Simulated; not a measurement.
# SiC: response to strain, displacements and fields, part 2 of 3

The task, for SiC: follow the modes with volume and follow cell and modes under pressure.

DFT PBEsol, scalar-relativistic, plane waves, PAW. The steps go on from the part before.

## (7) Relaxing at 5 GPa

What is minimised here is the enthalpy; the energy can go up as the cell is squeezed.

input.yaml reads:

```yaml
crystal:
  lattice:
    - [0.0, 2.0182434088, 2.0182434088]
    - [2.0182434088, 0.0, 2.0182434088]
    - [2.0182434088, 2.0182434088, 0.0]
  atoms:
    - { symbol: Si, position: [0.0, 0.0, 0.0] }
    - { symbol: C, position: [0.5, 0.5, 0.5] }
basis:
  ecutwfc: 420
kpoints:
  mp_grid: { grid: [18, 18, 18] }
hamiltonian:
  xc: pbesol
scf:
  occupations: { method: fermi_dirac, width: 0.15 }
output:
  forces: true
  stress: true
  eigenvalues: true
relax:
  adjacent_minimum: "off"
  f_tol: 0.001
  max_steps: 60
  cell: { stress_tol: 0.02, p_target: 5.0 }
```

Launch:

```sh
dft run input.yaml --threads 1 --pin off --max-ram 2560MiB --backend cpu --events-out ev --progress --plain --runs-dir out
```

Log:

```text
Warning: RAYON_NUM_THREADS=1 ignored (pool sized by the plan → 1); use --threads N
Engine: dft, aarch64-unknown-linux-gnu
Pseudopotentials: kind: paw
Pseudopotential: Si, paw, valence charge 4, recommended cutoff 420 eV (normal), Si.paw
Pseudopotential: C, paw, valence charge 4, recommended cutoff 420 eV (normal), C.paw
Functional definition: PBEsol
  exchange = pbesol_x
  correlation = pbesol_c
Crystal: 2 atoms, lattice volume = 16.442 Å³
Basis set: ecut = 420 eV, 331 PW (Γ), exchange–correlation on 40×40×40 points (8 copies of the dense FFT grid, shifted against one another)
Bands: 8, of which v1, the nominal top of the filled ones, is band 4 counted from 1 (3 counted from 0)
Symmetry: 48 space group operations
Space group: Fm-3m (ITA 225), of the structure as read, at distance tolerance 2.5e-5 Å
k-points: 195 of 5832
Non-local potential: Si, projectors of the file, l = 0: 2, l = 1: 2, l = 2: 2
Non-local potential: C, projectors of the file, l = 0: 2, l = 1: 2, l = 2: 1
PAW form: soft (Blöchl's): semilocal exchange-correlation on the pseudo side does not see the compensation charge
PAW frozen core: Si, regenerated for the run's functional, and the local potential with it (the file was generated under x = pbe(κ = 0.804, μ = 0.2195149727645171), c = pbe(β = 0.06672455060314922))
PAW frozen core: C, regenerated for the run's functional, and the local potential with it (the file was generated under x = pbe(κ = 0.804, μ = 0.2195149727645171), c = pbe(β = 0.06672455060314922))
PAW one-centre angular grid: Si, 110 points (default); XC on 64 Gauss nodes
PAW one-centre angular grid: C, 110 points (default); XC on 64 Gauss nodes
Initial density: superposition of atomic densities (neutral atoms: chi_scale 0, normalization atom), corrected by the library's trained network
Initial wavefunctions: pseudopotential atomic-orbital guess
Functional: x = pbesol(κ = 0.804, μ = 0.12345679012345678), c = pbesol(β = 0.046)
SCF iter   1: F=—  HF=-867.406295 eV  |F-HF|=—  |Δ(HF+E_count)|=         —  Δρ=2.46e-3  dr2=4.62e-4  ethr=1.77e-3  ⟨swp⟩=5.2  Hψ=11704  notcnv=0
preconditioner: auto → none  [metal: Δε(μ)=0.021 eV  Ē_g=15.116 eV  σ=0.150 eV  W_gap=0.03  n_scr=0 (ndim 8)  ℏωp=25.9 eV  f_vac=0.000  D(μ)=0.24/eV (n_scr^D=0)]
SCF iter   2: F=—  HF=-867.406204 eV  |F-HF|=—  |Δ(HF+E_count)|=   9.10e-5  Δρ=1.17e-3  dr2=8.27e-5  ethr=5.77e-6  ⟨swp⟩=2.1  Hψ=3582  notcnv=0
SCF iter   3: F=—  HF=-867.406235 eV  |F-HF|=—  |Δ(HF+E_count)|=   3.04e-5  Δρ=2.25e-4  dr2=5.34e-6  ethr=1.03e-6  ⟨swp⟩=2.6  Hψ=2384  notcnv=0
SCF iter   4: F=—  HF=-867.406235 eV  |F-HF|=—  |Δ(HF+E_count)|=   1.13e-7  Δρ=5.03e-5  dr2=2.60e-7  ethr=6.67e-8  ⟨swp⟩=2.3  Hψ=2203  notcnv=0
iter 5 did not close the SCF: its close was put off for the readings that it lacked (scf_convergence_deferred on its scf_iter line)
SCF iter   5: F=-867.406235 eV  HF=-867.406235 eV  |F-HF|=9.69e-9  |Δ(HF+E_count)|=   8.86e-8  Δρ=1.09e-5  dr2=1.67e-8  ethr=3.25e-9  ⟨swp⟩=2.7  Hψ=2417  notcnv=0
SCF iter   6: F=-867.406235 eV  HF=-867.406235 eV  |F-HF|=9.26e-10  |Δ(HF+E_count)|=   2.45e-9  Δρ=3.21e-6  dr2=1.51e-9  ethr=2.09e-10  ⟨swp⟩=1.9  Hψ=4763  notcnv=0
SCF 1 converged in 6 iterations: F = -867.406235 eV  dr2 = 1.51e-9
relax step   1: F+E_penalty+E_count = -867.40623474 eV  Δ(F+E_penalty+E_count) = +0.000e0 eV  max|allowed force component| = 1.768e-29 eV/Å  Δτ_max = 0.0000 Å  P = +0.003 GPa  Ω = 16.442 Å³  (6 SCF iters, dr2 threshold 1.00e-7 eV, accepted)
Crystal: 2 atoms, lattice volume = 16.300 Å³
Initial density: handed on by an earlier stage of this run
Initial wavefunctions: those handed on with the density
iter 1 solved again at ethr=1.28e-5 eV; its pass at ethr=3.10e-3 eV (dr2=1.03e-3 eV) is discarded
SCF iter   1: F=—  HF=-867.405826 eV  |F-HF|=—  |Δ(HF+E_count)|=         —  Δρ=2.39e-3  dr2=1.03e-3  ethr=1.28e-5  ⟨swp⟩=1.0  Hψ=11675  notcnv=0
preconditioner: auto → none  [metal: Δε(μ)=0.023 eV  Ē_g=15.218 eV  σ=0.150 eV  W_gap=0.04  n_scr=0 (ndim 8)  ℏωp=26.0 eV  f_vac=0.000  D(μ)=0.23/eV (n_scr^D=0)]
SCF iter   2: F=—  HF=-867.405513 eV  |F-HF|=—  |Δ(HF+E_count)|=   3.12e-4  Δρ=5.49e-4  dr2=3.98e-5  ethr=1.28e-5  ⟨swp⟩=2.3  Hψ=2235  notcnv=0
SCF iter   3: F=—  HF=-867.405499 eV  |F-HF|=—  |Δ(HF+E_count)|=   1.43e-5  Δρ=1.50e-4  dr2=1.92e-6  ethr=4.98e-7  ⟨swp⟩=2.4  Hψ=2253  notcnv=0
SCF iter   4: F=-867.405499 eV  HF=-867.405499 eV  |F-HF|=3.26e-9  |Δ(HF+E_count)|=   3.43e-7  Δρ=7.05e-6  dr2=2.94e-9  ethr=2.50e-9  ⟨swp⟩=5.1  Hψ=8032  notcnv=0
SCF 2 converged in 4 iterations: F = -867.405499 eV  dr2 = 2.94e-9
relax step   2: F+E_penalty+E_count = -867.40549857 eV  Δ(F+E_penalty+E_count) = +7.362e-4 eV  max|allowed force component| = 1.594e-30 eV/Å  Δτ_max = 0.0000 Å  P = +2.297 GPa  Ω = 16.300 Å³  energy of the carried Pulay correction = +2.741e-4 eV  (4 SCF iters, dr2 threshold 2.00e-7 eV, accepted)
Crystal: 2 atoms, lattice volume = 16.136 Å³
iter 1 solved again at ethr=1.75e-5 eV; its pass at ethr=3.10e-3 eV (dr2=1.40e-3 eV) is discarded
SCF iter   1: F=—  HF=-867.402502 eV  |F-HF|=—  |Δ(HF+E_count)|=         —  Δρ=2.81e-3  dr2=1.40e-3  ethr=1.75e-5  ⟨swp⟩=1.0  Hψ=11740  notcnv=0
preconditioner: auto → none  [metal: Δε(μ)=0.023 eV  Ē_g=15.336 eV  σ=0.150 eV  W_gap=0.04  n_scr=0 (ndim 8)  ℏωp=26.1 eV  f_vac=0.000  D(μ)=0.21/eV (n_scr^D=0)]
SCF iter   2: F=—  HF=-867.402073 eV  |F-HF|=—  |Δ(HF+E_count)|=   4.28e-4  Δρ=6.29e-4  dr2=5.06e-5  ethr=1.75e-5  ⟨swp⟩=2.3  Hψ=2234  notcnv=0
SCF iter   3: F=—  HF=-867.402056 eV  |F-HF|=—  |Δ(HF+E_count)|=   1.69e-5  Δρ=1.76e-4  dr2=2.62e-6  ethr=6.33e-7  ⟨swp⟩=2.4  Hψ=2258  notcnv=0
SCF iter   4: F=-867.402056 eV  HF=-867.402056 eV  |F-HF|=4.71e-9  |Δ(HF+E_count)|=   4.69e-7  Δρ=8.49e-6  dr2=4.23e-9  ethr=2.50e-9  ⟨swp⟩=5.3  Hψ=8045  notcnv=0
SCF 3 converged in 4 iterations: F = -867.402056 eV  dr2 = 4.23e-9
relax step   3: F+E_penalty+E_count = -867.40205581 eV  Δ(F+E_penalty+E_count) = +3.443e-3 eV  max|allowed force component| = 1.496e-30 eV/Å  Δτ_max = 0.0000 Å  P = +5.079 GPa  Ω = 16.136 Å³  energy of the carried Pulay correction = +5.941e-4 eV  (4 SCF iters, dr2 threshold 2.00e-7 eV, accepted)
Crystal: 2 atoms, lattice volume = 16.141 Å³
iter 1 solved again at ethr=1.38e-8 eV; its pass at ethr=3.10e-3 eV (dr2=1.11e-6 eV) is discarded
SCF iter   1: F=—  HF=-867.402193 eV  |F-HF|=—  |Δ(HF+E_count)|=         —  Δρ=7.99e-5  dr2=1.11e-6  ethr=1.38e-8  ⟨swp⟩=1.0  Hψ=11657  notcnv=0
preconditioner: auto → none  [metal: Δε(μ)=0.029 eV  Ē_g=15.326 eV  σ=0.150 eV  W_gap=0.05  n_scr=0 (ndim 8)  ℏωp=26.1 eV  f_vac=0.000  D(μ)=0.22/eV (n_scr^D=0)]
SCF iter   2: F=—  HF=-867.402191 eV  |F-HF|=—  |Δ(HF+E_count)|=   1.37e-6  Δρ=1.65e-5  dr2=3.89e-8  ethr=1.38e-8  ⟨swp⟩=2.3  Hψ=2236  notcnv=0
SCF iter   3: F=-867.402191 eV  HF=-867.402191 eV  |F-HF|=8.68e-10  |Δ(HF+E_count)|=   1.40e-8  Δρ=3.60e-6  dr2=1.06e-9  ethr=1.94e-10  ⟨swp⟩=4.0  Hψ=4636  notcnv=0
SCF 4 converged in 3 iterations: F = -867.402191 eV  dr2 = 1.06e-9
relax step   4: F+E_penalty+E_count = -867.40219137 eV  Δ(F+E_penalty+E_count) = -1.356e-4 eV  max|allowed force component| = 1.298e-30 eV/Å  Δτ_max = 0.0000 Å  P = +4.999 GPa  Ω = 16.141 Å³  energy of the carried Pulay correction = +5.851e-4 eV  (3 SCF iters, dr2 threshold 1.55e-8 eV, accepted)
Initial wavefunctions: pseudopotential atomic-orbital guess (no wavefunctions were taken with the density)
iter 1 solved again at ethr=2.40e-8 eV; its pass at ethr=3.10e-3 eV (dr2=1.92e-6 eV) is discarded
SCF iter   1: F=—  HF=-867.401641 eV  |F-HF|=—  |Δ(HF+E_count)|=         —  Δρ=7.62e-5  dr2=1.41e-7  ethr=2.40e-8  ⟨swp⟩=3.1  Hψ=16474  notcnv=0
SCF iter   2: F=—  HF=-867.401640 eV  |F-HF|=—  |Δ(HF+E_count)|=   1.73e-6  Δρ=3.72e-5  dr2=2.79e-8  ethr=1.76e-9  ⟨swp⟩=2.0  Hψ=2256  notcnv=0
SCF iter   3: F=—  HF=-867.401640 eV  |F-HF|=—  |Δ(HF+E_count)|=   4.12e-8  Δρ=1.06e-5  dr2=4.44e-9  ethr=3.49e-10  ⟨swp⟩=2.0  Hψ=2077  notcnv=0
SCF iter   4: F=—  HF=-867.401640 eV  |F-HF|=—  |Δ(HF+E_count)|=   2.24e-9  Δρ=6.43e-7  dr2=1.73e-11  ethr=5.55e-11  ⟨swp⟩=2.4  Hψ=2301  notcnv=0
SCF iter   5: F=-867.401640 eV  HF=-867.401640 eV  |F-HF|=4.55e-13  |Δ(HF+E_count)|=  4.32e-12  Δρ=3.13e-8  dr2=4.23e-14  ethr=1.00e-12  ⟨swp⟩=4.5  Hψ=4947  notcnv=0
SCF 5 converged in 5 iterations: F = -867.401640 eV  dr2 = 4.23e-14
relax step   5: F+E_penalty+E_count = -867.40163968 eV  Δ(F+E_penalty+E_count) = +5.517e-4 eV  max|allowed force component| = 9.532e-31 eV/Å  Δτ_max = 0.0000 Å  P = +4.947 GPa  Ω = 16.141 Å³  stress off target by 5.28e-2 GPa  SCF on the basis re-selected at this cell (its energy is not comparable with the rows above)  (5 SCF iters)
basis re-selected at this cell: Δ(F+E_penalty+E_count) = +5.517e-4 eV, ΔP = -0.052 GPa vs the last step (what re-selecting the basis moved, of the pressure what is left beyond the Pulay correction that the steps carried, after the strain that the cell walked since its last selection, with what the two solves' SCF thresholds leave and, on support functions, any second-order correction that the steps lacked; it is no measure of the basis error at this ecutwfc). This SCF's stress stands 5.28e-2 GPa from its target on what of the cell is left free (relax.cell.stress_tol is 2.00e-2 GPa) and its largest allowed force component is 9.53e-31 eV/Å (relax.f_tol is 1.00e-3 eV/Å): not within both, so this SCF does not close the relaxation
Crystal: 2 atoms, lattice volume = 16.138 Å³
iter 1 solved again at ethr=6.14e-9 eV; its pass at ethr=3.10e-3 eV (dr2=4.91e-7 eV) is discarded
SCF iter   1: F=—  HF=-867.401553 eV  |F-HF|=—  |Δ(HF+E_count)|=         —  Δρ=5.26e-5  dr2=4.91e-7  ethr=6.14e-9  ⟨swp⟩=1.0  Hψ=11656  notcnv=0
preconditioner: auto → none  [metal: Δε(μ)=0.029 eV  Ē_g=15.329 eV  σ=0.150 eV  W_gap=0.05  n_scr=0 (ndim 8)  ℏωp=26.1 eV  f_vac=0.000  D(μ)=0.22/eV (n_scr^D=0)]
SCF iter   2: F=—  HF=-867.401552 eV  |F-HF|=—  |Δ(HF+E_count)|=   1.17e-6  Δρ=1.18e-5  dr2=1.80e-8  ethr=6.14e-9  ⟨swp⟩=2.3  Hψ=2232  notcnv=0
SCF iter   3: F=-867.401552 eV  HF=-867.401552 eV  |F-HF|=2.20e-10  |Δ(HF+E_count)|=   6.03e-9  Δρ=3.30e-6  dr2=9.18e-10  ethr=8.73e-11  ⟨swp⟩=4.0  Hψ=4667  notcnv=0
SCF 6 converged in 3 iterations: F = -867.401552 eV  dr2 = 9.18e-10
relax step   6: F+E_penalty+E_count = -867.40155157 eV  Δ(F+E_penalty+E_count) = +8.811e-5 eV  max|allowed force component| = 1.400e-29 eV/Å  Δτ_max = 0.0000 Å  P = +5.000 GPa  Ω = 16.138 Å³  energy of the carried Pulay correction = +6.079e-6 eV  (3 SCF iters, dr2 threshold 6.98e-9 eV, accepted)
iter 1 solved again at ethr=1.88e-8 eV; its pass at ethr=3.10e-3 eV (dr2=1.51e-6 eV) is discarded
SCF iter   1: F=—  HF=-867.401549 eV  |F-HF|=—  |Δ(HF+E_count)|=         —  Δρ=3.20e-6  dr2=8.61e-10  ethr=1.88e-8  ⟨swp⟩=3.0  Hψ=16505  notcnv=0
SCF iter   2: F=—  HF=-867.401547 eV  |F-HF|=—  |Δ(HF+E_count)|=   1.92e-6  Δρ=1.72e-6  dr2=2.39e-10  ethr=1.08e-11  ⟨swp⟩=2.0  Hψ=2359  notcnv=0
SCF iter   3: F=-867.401547 eV  HF=-867.401547 eV  |F-HF|=0.00e0  |Δ(HF+E_count)|=  3.51e-11  Δρ=2.04e-7  dr2=2.71e-12  ethr=1.00e-12  ⟨swp⟩=3.7  Hψ=7008  notcnv=0
SCF 7 converged in 3 iterations: F = -867.401547 eV  dr2 = 2.71e-12
relax step   7: F+E_penalty+E_count = -867.40154690 eV  Δ(F+E_penalty+E_count) = +4.669e-6 eV  max|allowed force component| = 6.640e-30 eV/Å  Δτ_max = 0.0000 Å  P = +4.999 GPa  Ω = 16.138 Å³  stress off target by 7.10e-4 GPa  SCF on the basis re-selected at this cell (its energy is not comparable with the rows above)  (3 SCF iters)
basis re-selected at this cell: Δ(F+E_penalty+E_count) = +4.669e-6 eV, ΔP = -0.000 GPa vs the last step (what re-selecting the basis moved, of the pressure what is left beyond the Pulay correction that the steps carried, after the strain that the cell walked since its last selection, with what the two solves' SCF thresholds leave and, on support functions, any second-order correction that the steps lacked; it is no measure of the basis error at this ecutwfc). This SCF's stress stands 7.10e-4 GPa from its target on what of the cell is left free (relax.cell.stress_tol is 2.00e-2 GPa) and its largest allowed force component is 6.64e-30 eV/Å (relax.f_tol is 1.00e-3 eV/Å): within both
SCF converged after 3 iterations
Free energy (F): -867.401547 eV
Harris-Foulkes:  -867.401547 eV  (|F-HF|=0.00e0)
Internal energy: -867.385031 eV  (E = F + TS)
E sigma→0 (E₀):  -867.393289 eV
Entropy (-TS):   -0.016516 eV (-8.258 meV/atom)
Fermi energy:    14.584459 eV
--- Per-component energies (eV) ---
  E_band       = 57.165541
  E_kinetic    = 141.053754
  E_local      = -50.962534  (includes V_loc(G=0)·N_el)
  E_nonlocal   = 50.061368
  E_hartree    = 18.974048
  E_xc         = -106.496995
  E_vxc        = -111.734267  (∫ρ·V_xc dr)
  E_paw        = -594.150450  (= ΣΔE_a)
  E_vpaw       = -9.200885  (= ΣTr[D̂ρ^β])
  E_aug_tail   = 0.000011  (compensation charges beyond the density's cutoff)
  E_ewald      = -325.916894
  E_core_change = 0.052661  (= ΣΔE_core)
  E_smearing   = -0.016516  (= −TS)
  E_closure    = 0.000000  (closes the sum)
  Σ components = -867.401547   (vs F -867.401547, Δ=0.00e0)
--- Forces (eV/Å), atoms counted from 1 ---
  atom   1  Si    -0.00000000     0.00000000    -0.00000000
  atom   2  C      0.00000000    -0.00000000    -0.00000000
  max |Σ_I F_I| component: 1.41e-29 eV/Å
--- Stress (GPa, compression-positive) ---
        4.999290       0.000000       0.000000
        0.000000       4.999290      -0.000000
        0.000000       0.000000       4.999290
  P = ⅓ Tr σ = 4.9993 GPa (49.993 kbar)
--- Band table (eV; the first three rows and the last of 195) ---
  k-point 0: bands = ["-4.2619", "14.5425", "14.5425", "14.5425", "22.5317", "23.4048", "23.4048", "23.4048"]
  k-point 1: bands = ["-4.1853", "14.1081", "14.4910", "14.4910", "22.6416", "23.3190", "23.5451", "23.5451"]
  k-point 2: bands = ["-3.9559", "12.9823", "14.3519", "14.3519", "22.3731", "23.7386", "23.7991", "23.7991"]
  k-point 194: bands = ["3.5695", "5.9745", "6.8090", "7.3843", "19.0494", "23.0085", "23.1508", "25.4704"]
--- Relaxed structure (5 steps of the walk, 5 accepted, 2 SCFs on fresh bases) ---
  F+E_penalty+E_count = -867.40154690 eV   max|allowed force component| = 6.640e-30 eV/Å   (the final SCF, on the basis selected at the relaxed cell)
  cell:  # Å, volume = 16.1376 Å³
    - [2.571570572851993e-34, 2.005717584887951, 2.005717584887951]
    - [2.005717584887951, 3.3100014416817834e-34, 2.005717584887951]
    - [2.005717584887951, 2.005717584887951, 3.2065016972635923e-34]
  atoms:
    - { symbol: Si, position: [7.156953675617469e-35, -8.349779288220443e-35, -5.168910987945739e-35] }
    - { symbol: C, position: [0.49999999999999994, 0.49999999999999994, 0.49999999999999994] }
```

It took 14 s on 1 thread of Arm Neoverse V1, shared host; peak memory 0.31 GiB.

Step by step:

| step | E - E(step 1) (eV/cell) | largest force component (eV/Å) | pressure (GPa) | volume (Å³) |
| --- | --- | --- | --- | --- |
| 1 | 0.0000 | 0.0000 | 0.00 | 16.44 |
| 2 | 0.0007 | 0.0000 | 2.30 | 16.30 |
| 3 | 0.0042 | 0.0000 | 5.08 | 16.14 |
| 4 | 0.0040 | 0.0000 | 5.00 | 16.14 |
| 5 | 0.0046 | 0.0000 | 4.95 | 16.14 |
| 6 | 0.0047 | 0.0000 | 5.00 | 16.14 |
| 7 | 0.0047 | 0.0000 | 5.00 | 16.14 |

Step 1 is the start. Steps 5, 7 each repeat the geometry before them on a plane-wave basis chosen anew, so the energy can jump there without any move.

Lengths and angles in the start's conventional setting:

«Before» is this run's own start.

|  | before | after | change |
| --- | --- | --- | --- |
| a (Å) | 4.036 | 4.011 | -0.6 % |
| b (Å) | 4.036 | 4.011 | -0.6 % |
| c (Å) | 4.036 | 4.011 | -0.6 % |
| volume (Å³/atom) | 8.22 | 8.07 | -1.9 % |
| shortest distance (Å) | 2.018 | 2.006 | -0.6 % |
| space group (0.01 Å) | Fm-3m | Fm-3m | same |

The run keeps the 48 symmetry operations of the start, so it could not have lowered the symmetry.

## (8) Phonons at Γ at 5 GPa

input.yaml reads:

```yaml
crystal:
  lattice:
    - [0.0, 2.0057175849, 2.0057175849]
    - [2.0057175849, 0.0, 2.0057175849]
    - [2.0057175849, 2.0057175849, 0.0]
  atoms:
    - { symbol: Si, position: [0.0, 0.0, 0.0] }
    - { symbol: C, position: [0.5, 0.5, 0.5] }
basis:
  ecutwfc: 420
kpoints:
  mp_grid: { grid: [18, 18, 18] }
hamiltonian:
  xc: pbesol
scf:
  occupations: { method: fermi_dirac, width: 0.15 }
output:
  eigenvalues: true
phonons:
  method: dfpt
  eigenvectors: true
```

Launch:

```sh
dft run input.yaml --threads 1 --pin off --max-ram 2560MiB --backend cpu --events-out ev --progress --plain --runs-dir out
```

Log, cut to the lines that bear on the results:

```text
Warning: RAYON_NUM_THREADS=1 ignored (pool sized by the plan → 1); use --threads N
[...]
[... 4 set-up lines as earlier in the session ...]
[...]
Crystal: 2 atoms, lattice volume = 16.138 Å³
[...]
  k mesh reduced under 8 symmetry operations, with k and −k counted as one. Each operation leaves every solved perturbation unchanged. A smaller set is not used because it would not reduce the number of displacements times k-points to solve
  ASR residual: 2.290e-5 → 0.000e0 eV/Å²; symmetrization residual: 3.791e-7 eV/Å²
  ASR residual per site (eV/Å²): 2.29e-5 5.31e-6
  Γ frequencies (cm⁻¹): 0.00 0.00 0.00 446.39 446.39 446.39
  non-analytic LO–TO correction: not included (Born effective charges unavailable; polar crystals: no LO–TO splitting at Γ)
```

Wall time 15 s (1 thread of Arm Neoverse V1, shared host); peak memory 0.47 GiB.

Optical levels at the zone centre, without the three acoustic modes (i: imaginary):

```
cm⁻¹  modes
 446      3
```

(Part 2 of 3 ends here.)
